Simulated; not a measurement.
# ZrH3: one candidate structure, part 2 of 4

Where does ZrH3 go from the start given, BCl3 type (P6_3/m, No. 176)?

DFT PBE, scalar-relativistic, plane waves, PAW. Earlier steps stand in the parts before.

## 4. A loose first relaxation

input.yaml reads:

```yaml
crystal:
  lattice:
    - [5.2313883097, 0.0, 0.0]
    - [-2.6156941549, 4.5305151733, 0.0]
    - [0.0, 0.0, 3.169634608]
  atoms:
    - { symbol: Zr, position: [0.3333333333, 0.6666666667, 0.25] }
    - { symbol: Zr, position: [0.6666666667, 0.3333333333, 0.75] }
    - { symbol: H, position: [0.9096378159, 0.3130479314, 0.25] }
    - { symbol: H, position: [0.5965898845, 0.9096378159, 0.75] }
    - { symbol: H, position: [0.6869520686, 0.5965898845, 0.25] }
    - { symbol: H, position: [0.0903621841, 0.6869520686, 0.75] }
    - { symbol: H, position: [0.4034101155, 0.0903621841, 0.25] }
    - { symbol: H, position: [0.3130479314, 0.4034101155, 0.75] }
basis:
  ecutwfc: 420
kpoints:
  mp_grid: { grid: [6, 6, 6] }
hamiltonian:
  xc: pbe
scf:
  occupations: { method: gaussian, width: 0.1 }
  lower_state_search: "off"
output:
  forces: true
  stress: true
  eigenvalues: true
relax:
  adjacent_minimum: "off"
  f_tol: 0.04
  max_steps: 70
  cell: { stress_tol: 0.4 }
```

Launch:

```bash
dft run input.yaml --threads 1 --pin off --max-ram 2560MiB --backend cpu --events-out ev --progress --plain --runs-dir out
```

What it wrote:

```text
Warning: RAYON_NUM_THREADS=1 ignored (pool sized by the plan → 1); use --threads N
Engine: dft, x86_64-unknown-linux-gnu
Pseudopotentials: kind: paw
Pseudopotential: Zr, paw, valence charge 12, recommended cutoff 420 eV (normal), Zr.paw
Pseudopotential: H, paw, valence charge 1, recommended cutoff 420 eV (normal), H.paw
Functional definition: PBE
  parameter kappa = 0.804
  parameter beta = 0.06672455060314922
  exchange = pbe_x(kappa = kappa, mu = beta*pi^2/3)
  correlation = pbe_c(beta = beta)
Crystal: 8 atoms, lattice volume = 75.123 Å³
Basis set: ecut = 420 eV, 1469 PW (Γ), exchange–correlation on 72×72×48 points (8 copies of the dense FFT grid, shifted against one another)
Bands: 23, of which v1, the nominal top of the filled ones, is band 15 counted from 1 (14 counted from 0)
Symmetry: 12 space group operations
Space group: P63/m (ITA 176), of the structure as read, at distance tolerance 4.2e-5 Å
k-points: 32 of 216
Non-local potential: Zr, projectors of the file, l = 0: 3, l = 1: 2, l = 2: 2, l = 3: 2
Non-local potential: H, projectors of the file, l = 0: 2, l = 1: 1
PAW form: soft (Blöchl's): semilocal exchange-correlation on the pseudo side does not see the compensation charge
PAW one-centre angular grid: Zr, 590 points (default); XC on 64 Gauss nodes
PAW one-centre angular grid: H, 110 points (default); XC on 64 Gauss nodes
Initial density: superposition of atomic densities (neutral atoms: chi_scale 0, normalization atom), corrected by the library's trained network
Initial wavefunctions: pseudopotential atomic-orbital guess
Functional: x = pbe(κ = 0.804, μ = 0.2195149727645171), c = pbe(β = 0.06672455060314922)
SCF iter   1: F=—  HF=-8465.889809 eV  |F-HF|=—  |Δ(HF+E_count)|=         —  Δρ=6.46e-3  dr2=3.50e-2  ethr=1.77e-3  ⟨swp⟩=5.7  Hψ=3542  notcnv=0
preconditioner: auto → LDOS  [metal: Δε(μ)=0.067 eV  Ē_g=7.555 eV  σ=0.100 eV  W_gap=0.36  n_scr=8 (ndim 8)  ℏωp=16.0 eV  f_vac=0.044  D(μ)=1.79/eV (n_scr^D=8)  β→1.0]
SCF iter   2: F=—  HF=-8465.880889 eV  |F-HF|=—  |Δ(HF+E_count)|=   8.92e-3  Δρ=2.17e-3  dr2=2.14e-3  ethr=1.17e-4  ⟨swp⟩=2.3  Hψ=1274  notcnv=0  defer=13
SCF iter   3: F=—  HF=-8465.880953 eV  |F-HF|=—  |Δ(HF+E_count)|=   6.37e-5  Δρ=3.86e-4  dr2=1.27e-4  ethr=7.15e-6  ⟨swp⟩=2.5  Hψ=1104  notcnv=0  defer=13
SCF iter   4: F=—  HF=-8465.880968 eV  |F-HF|=—  |Δ(HF+E_count)|=   1.52e-5  Δρ=8.75e-5  dr2=4.21e-6  ethr=4.24e-7  ⟨swp⟩=2.2  Hψ=910  notcnv=0  defer=13
SCF iter   5: F=—  HF=-8465.880964 eV  |F-HF|=—  |Δ(HF+E_count)|=   4.25e-6  Δρ=9.03e-6  dr2=4.98e-8  ethr=1.40e-8  ⟨swp⟩=2.1  Hψ=947  notcnv=0  defer=13
SCF iter   6: F=-8465.880964 eV  HF=-8465.880964 eV  |F-HF|=2.66e-10  |Δ(HF+E_count)|=   6.28e-8  Δρ=1.15e-6  dr2=9.04e-10  ethr=1.66e-10  ⟨swp⟩=7.4  Hψ=3322  notcnv=0
SCF 1 converged in 6 iterations: F = -8465.880964 eV  dr2 = 9.04e-10
relax step   1: F+E_penalty+E_count = -8465.88096361 eV  Δ(F+E_penalty+E_count) = +0.000e0 eV  max|allowed force component| = 2.620e-2 eV/Å  Δτ_max = 0.0000 Å  P = +0.225 GPa  Ω = 75.123 Å³  (6 SCF iters, dr2 threshold 1.00e-7 eV, accepted)
Crystal: 8 atoms, lattice volume = 76.730 Å³
Basis set: ecut = 420 eV, 1529 PW (Γ), exchange–correlation on 72×72×48 points (8 copies of the dense FFT grid, shifted against one another)
Initial density: handed on by an earlier stage of this run
Initial wavefunctions: those handed on with the density
iter 1 solved again at ethr=3.94e-5 eV; its pass at ethr=3.10e-3 eV (dr2=1.18e-2 eV) is discarded
SCF iter   1: F=—  HF=-8465.870418 eV  |F-HF|=—  |Δ(HF+E_count)|=         —  Δρ=5.06e-3  dr2=1.20e-2  ethr=3.94e-5  ⟨swp⟩=1.1  Hψ=3952  notcnv=0
preconditioner: auto → LDOS  [metal: Δε(μ)=0.106 eV  Ē_g=7.526 eV  σ=0.100 eV  W_gap=0.50  n_scr=8 (ndim 8)  ℏωp=15.9 eV  f_vac=0.055  D(μ)=1.47/eV (n_scr^D=6)  β→1.0]
SCF iter   2: F=—  HF=-8465.869809 eV  |F-HF|=—  |Δ(HF+E_count)|=   6.10e-4  Δρ=9.54e-4  dr2=8.08e-4  ethr=3.94e-5  ⟨swp⟩=2.0  Hψ=958  notcnv=0
SCF iter   3: F=—  HF=-8465.869651 eV  |F-HF|=—  |Δ(HF+E_count)|=   1.57e-4  Δρ=1.90e-4  dr2=2.89e-5  ethr=2.69e-6  ⟨swp⟩=2.0  Hψ=960  notcnv=0
SCF iter   4: F=—  HF=-8465.869652 eV  |F-HF|=—  |Δ(HF+E_count)|=   4.39e-7  Δρ=5.24e-5  dr2=2.91e-6  ethr=9.63e-8  ⟨swp⟩=2.6  Hψ=1179  notcnv=0
SCF iter   5: F=-8465.869652 eV  HF=-8465.869652 eV  |F-HF|=1.99e-8  |Δ(HF+E_count)|=   5.27e-7  Δρ=8.27e-6  dr2=5.97e-8  ethr=2.67e-9  ⟨swp⟩=6.6  Hψ=3194  notcnv=0
SCF 2 converged in 5 iterations: F = -8465.869652 eV  dr2 = 5.97e-8
relax step   2: F+E_penalty+E_count = -8465.86965239 eV  Δ(F+E_penalty+E_count) = +1.131e-2 eV  max|allowed force component| = 6.700e-2 eV/Å  Δτ_max = 0.0503 Å  P = -0.768 GPa  Ω = 76.730 Å³  energy of the carried Pulay correction = -1.551e-3 eV  (5 SCF iters, dr2 threshold 8.00e-7 eV, rejected (line search))
Crystal: 8 atoms, lattice volume = 75.488 Å³
Basis set: ecut = 420 eV, 1493 PW (Γ), exchange–correlation on 72×72×48 points (8 copies of the dense FFT grid, shifted against one another)
iter 1 solved again at ethr=1.99e-5 eV; its pass at ethr=3.10e-3 eV (dr2=5.97e-3 eV) is discarded
SCF iter   1: F=—  HF=-8465.882837 eV  |F-HF|=—  |Δ(HF+E_count)|=         —  Δρ=3.57e-3  dr2=5.82e-3  ethr=1.99e-5  ⟨swp⟩=1.5  Hψ=3880  notcnv=0
preconditioner: auto → LDOS  [metal: Δε(μ)=0.032 eV  Ē_g=7.595 eV  σ=0.100 eV  W_gap=0.18  n_scr=8 (ndim 8)  ℏωp=16.0 eV  f_vac=0.041  D(μ)=1.94/eV (n_scr^D=8)  β→1.0]
SCF iter   2: F=—  HF=-8465.882395 eV  |F-HF|=—  |Δ(HF+E_count)|=   4.42e-4  Δρ=6.55e-4  dr2=3.08e-4  ethr=1.94e-5  ⟨swp⟩=2.0  Hψ=956  notcnv=0
SCF iter   3: F=—  HF=-8465.882370 eV  |F-HF|=—  |Δ(HF+E_count)|=   2.51e-5  Δρ=1.21e-4  dr2=1.15e-5  ethr=1.03e-6  ⟨swp⟩=2.0  Hψ=960  notcnv=0
SCF iter   4: F=—  HF=-8465.882367 eV  |F-HF|=—  |Δ(HF+E_count)|=   3.32e-6  Δρ=3.43e-5  dr2=1.20e-6  ethr=3.83e-8  ⟨swp⟩=2.8  Hψ=1205  notcnv=0
SCF iter   5: F=—  HF=-8465.882367 eV  |F-HF|=—  |Δ(HF+E_count)|=   8.02e-8  Δρ=4.31e-6  dr2=1.26e-8  ethr=3.99e-9  ⟨swp⟩=2.8  Hψ=1216  notcnv=0
SCF iter   6: F=-8465.882367 eV  HF=-8465.882367 eV  |F-HF|=6.37e-11  |Δ(HF+E_count)|=   9.99e-9  Δρ=6.25e-7  dr2=3.21e-10  ethr=1.71e-11  ⟨swp⟩=5.7  Hψ=2807  notcnv=0
SCF 3 converged in 6 iterations: F = -8465.882367 eV  dr2 = 3.21e-10
relax step   3: F+E_penalty+E_count = -8465.88236717 eV  Δ(F+E_penalty+E_count) = -1.404e-3 eV  max|allowed force component| = 1.152e-2 eV/Å  Δτ_max = 0.0163 Å  P = +0.116 GPa  Ω = 75.488 Å³  energy of the carried Pulay correction = -3.528e-4 eV  (6 SCF iters, accepted)
Initial wavefunctions: pseudopotential atomic-orbital guess (no wavefunctions were taken with the density)
iter 1 solved again at ethr=6.18e-9 eV; its pass at ethr=3.10e-3 eV (dr2=1.86e-6 eV) is discarded
SCF iter   1: F=—  HF=-8465.882557 eV  |F-HF|=—  |Δ(HF+E_count)|=         —  Δρ=8.65e-5  dr2=1.33e-7  ethr=6.18e-9  ⟨swp⟩=4.1  Hψ=5723  notcnv=0
preconditioner: auto → LDOS  [metal: Δε(μ)=0.034 eV  Ē_g=7.585 eV  σ=0.100 eV  W_gap=0.19  n_scr=8 (ndim 8)  ℏωp=16.0 eV  f_vac=0.044  D(μ)=1.89/eV (n_scr^D=8)  β→1.0]
SCF iter   2: F=—  HF=-8465.882666 eV  |F-HF|=—  |Δ(HF+E_count)|=   1.10e-4  Δρ=1.27e-6  dr2=1.21e-9  ethr=1.71e-11  ⟨swp⟩=5.6  Hψ=3656  notcnv=0
SCF iter   3: F=-8465.882666 eV  HF=-8465.882666 eV  |F-HF|=0.00e0  |Δ(HF+E_count)|=   1.29e-9  Δρ=3.75e-7  dr2=1.21e-10  ethr=4.04e-12  ⟨swp⟩=2.0  Hψ=2418  notcnv=0
SCF 4 converged in 3 iterations: F = -8465.882666 eV  dr2 = 1.21e-10
relax step   4: F+E_penalty+E_count = -8465.88266631 eV  Δ(F+E_penalty+E_count) = -2.991e-4 eV  max|allowed force component| = 1.150e-2 eV/Å  Δτ_max = 0.0000 Å  P = +0.121 GPa  Ω = 75.488 Å³  stress off target by 1.84e-1 GPa  SCF on the basis re-selected at this cell (its energy is not comparable with the rows above)  (3 SCF iters)
basis re-selected at this cell: Δ(F+E_penalty+E_count) = -2.991e-4 eV, ΔP = +0.005 GPa vs the last step (what re-selecting the basis moved, of the pressure what is left beyond the Pulay correction that the steps carried, after the strain that the cell walked since its last selection, with what the two solves' SCF thresholds leave and, on support functions, any second-order correction that the steps lacked; it is no measure of the basis error at this ecutwfc). This SCF's stress stands 1.84e-1 GPa from its target on what of the cell is left free (relax.cell.stress_tol is 4.00e-1 GPa) and its largest allowed force component is 1.15e-2 eV/Å (relax.f_tol is 4.00e-2 eV/Å): within both
SCF converged after 3 iterations
Free energy (F): -8465.882666 eV
Harris-Foulkes:  -8465.882666 eV  (|F-HF|=0.00e0)
Internal energy: -8465.873201 eV  (E = F + TS)
E sigma→0 (E₀):  -8465.877934 eV
Entropy (-TS):   -0.009465 eV (-1.183 meV/atom)
Fermi energy:    9.025964 eV
--- Per-component energies (eV) ---
  E_band       = -322.339761
  E_kinetic    = 751.010571
  E_local      = -1884.093877  (includes V_loc(G=0)·N_el)
  E_nonlocal   = 166.007236
  E_hartree    = 631.630801
  E_xc         = -379.716439
  E_vxc        = -454.924318  (∫ρ·V_xc dr)
  E_paw        = -5910.417503  (= ΣΔE_a)
  E_vpaw       = -163.594239  (= ΣTr[D̂ρ^β])
  E_aug_tail   = -0.007150  (compensation charges beyond the density's cutoff)
  E_ewald      = -1840.286840
  E_smearing   = -0.009465  (= −TS)
  E_closure    = 0.000000  (closes the sum)
  Σ components = -8465.882666   (vs F -8465.882666, Δ=0.00e0)
--- Forces (eV/Å), atoms counted from 1 ---
  atom   1  Zr    -0.00000000     0.00000000    -0.00000000
  atom   2  Zr     0.00000000    -0.00000000     0.00000000
  atom   3  H     -0.00700111    -0.00924035     0.00000000
  atom   4  H      0.00450182    -0.01068332    -0.00000000
  atom   5  H      0.01150293    -0.00144297    -0.00000000
  atom   6  H      0.00700111     0.00924035    -0.00000000
  atom   7  H     -0.00450182     0.01068332     0.00000000
  atom   8  H     -0.01150293     0.00144297     0.00000000
  max |Σ_I F_I| component: 3.47e-18 eV/Å
--- Stress (GPa, compression-positive) ---
        0.183611       0.000000       0.000000
       -0.000000       0.183611      -0.000000
        0.000000      -0.000000      -0.005466
  P = ⅓ Tr σ = 0.1206 GPa (1.206 kbar)
--- Band table (eV; the first three rows and the last of 32) ---
  k-point 0: bands = ["-40.4345", "-40.3609", "-18.6985", "-18.6985", "-18.3649", "-18.3649", "-18.1814", "-18.0555", "-0.2680", "3.2703", "4.5183", "4.5183", "4.6709", "4.6709", "8.3387", "10.2585", "10.2585", "11.7203", "11.7203", "12.0093", "12.0093", "14.1775", "14.3291"]
  k-point 1: bands = ["-40.4159", "-40.3519", "-18.6559", "-18.6559", "-18.3658", "-18.3658", "-18.3360", "-18.2298", "0.2806", "3.7413", "4.3144", "4.3144", "4.3826", "4.3826", "9.0311", "9.9464", "9.9464", "11.2463", "11.2463", "12.9243", "12.9243", "14.2617", "14.4956"]
  k-point 2: bands = ["-40.3748", "-40.3376", "-18.6275", "-18.5690", "-18.5532", "-18.5532", "-18.3844", "-18.3844", "1.6674", "3.8409", "3.8409", "3.8477", "3.8477", "4.2201", "10.1166", "10.1166", "10.9600", "11.3924", "11.3924", "13.0761", "13.0761", "13.6098", "14.1787"]
  k-point 31: bands = ["-40.3421", "-40.3421", "-18.8246", "-18.8246", "-18.4510", "-18.4510", "-18.3708", "-18.3708", "3.2890", "3.2890", "3.6625", "3.6625", "4.2674", "4.2674", "8.9557", "8.9557", "10.6175", "10.6175", "11.4079", "11.4079", "14.6309", "14.6309", "14.7566"]
--- Relaxed structure (3 steps of the walk, 2 accepted, 1 SCFs on fresh bases) ---
  F+E_penalty+E_count = -8465.88266631 eV   max|allowed force component| = 1.150e-2 eV/Å   (the final SCF, on the basis selected at the relaxed cell)
  cell:  # Å, volume = 75.4882 Å³
    - [5.232879785029739, 2.88758436120847e-11, 4.878767812912448e-30]
    - [-2.6164398925398764, 4.5318068287713675, 7.664536902137142e-19]
    - [-2.9899381520885568e-33, 5.362255834096031e-19, 3.1832206132606484]
  atoms:
    - { symbol: Zr, position: [0.33333333333333326, 0.6666666666666666, 0.24999999999999994] }
    - { symbol: Zr, position: [0.6666666666666665, 0.33333333333333326, 0.75] }
    - { symbol: H, position: [0.9095712627411512, 0.31613139272000124, 0.24999999999999994] }
    - { symbol: H, position: [0.5934398700211498, 0.9095712627411512, 0.75] }
    - { symbol: H, position: [0.6838686072799984, 0.59343987002115, 0.24999999999999994] }
    - { symbol: H, position: [0.09042873725884859, 0.6838686072799985, 0.75] }
    - { symbol: H, position: [0.4065601299788498, 0.09042873725884862, 0.24999999999999994] }
    - { symbol: H, position: [0.31613139272000124, 0.4065601299788499, 0.75] }
```

Run time: 19 s. Hardware: 1 thread of Intel Xeon Platinum 8259CL at 2.50GHz (Skylake/Cascade Lake), shared host; peak memory 0.43 GiB.

The steps of the relaxation:

```
step  energy from step 1 (eV/cell)  largest force component (eV/Å)  pressure (GPa)  volume (Å³)
   1                        0.0000                          0.0262            0.23        75.12
   2                        0.0113                          0.0670           -0.77        76.73
   3                       -0.0014                          0.0115            0.12        75.49
   4                       -0.0017                          0.0115            0.12        75.49
```

Step 1 is the start. Step 4 repeats the geometry before it on a plane-wave basis chosen anew for that cell, so its energy need not be comparable with the rows above. Step 2 was tried and not accepted.

|  | before | after | change |
| --- | --- | --- | --- |
| a (Å) | 5.231 | 5.233 | 0.0 % |
| b (Å) | 5.231 | 5.233 | 0.0 % |
| c (Å) | 3.170 | 3.183 | +0.4 % |
| volume (Å³/atom) | 9.39 | 9.44 | +0.5 % |
| shortest distance (Å) | 2.058 | 2.053 | -0.2 % |
| space group (0.01 Å) | P6_3/m | P6_3/m | same |

The run keeps the 12 symmetry operations of the start, so it could not have lowered the symmetry.

(Part 2 of 4 ends here.)
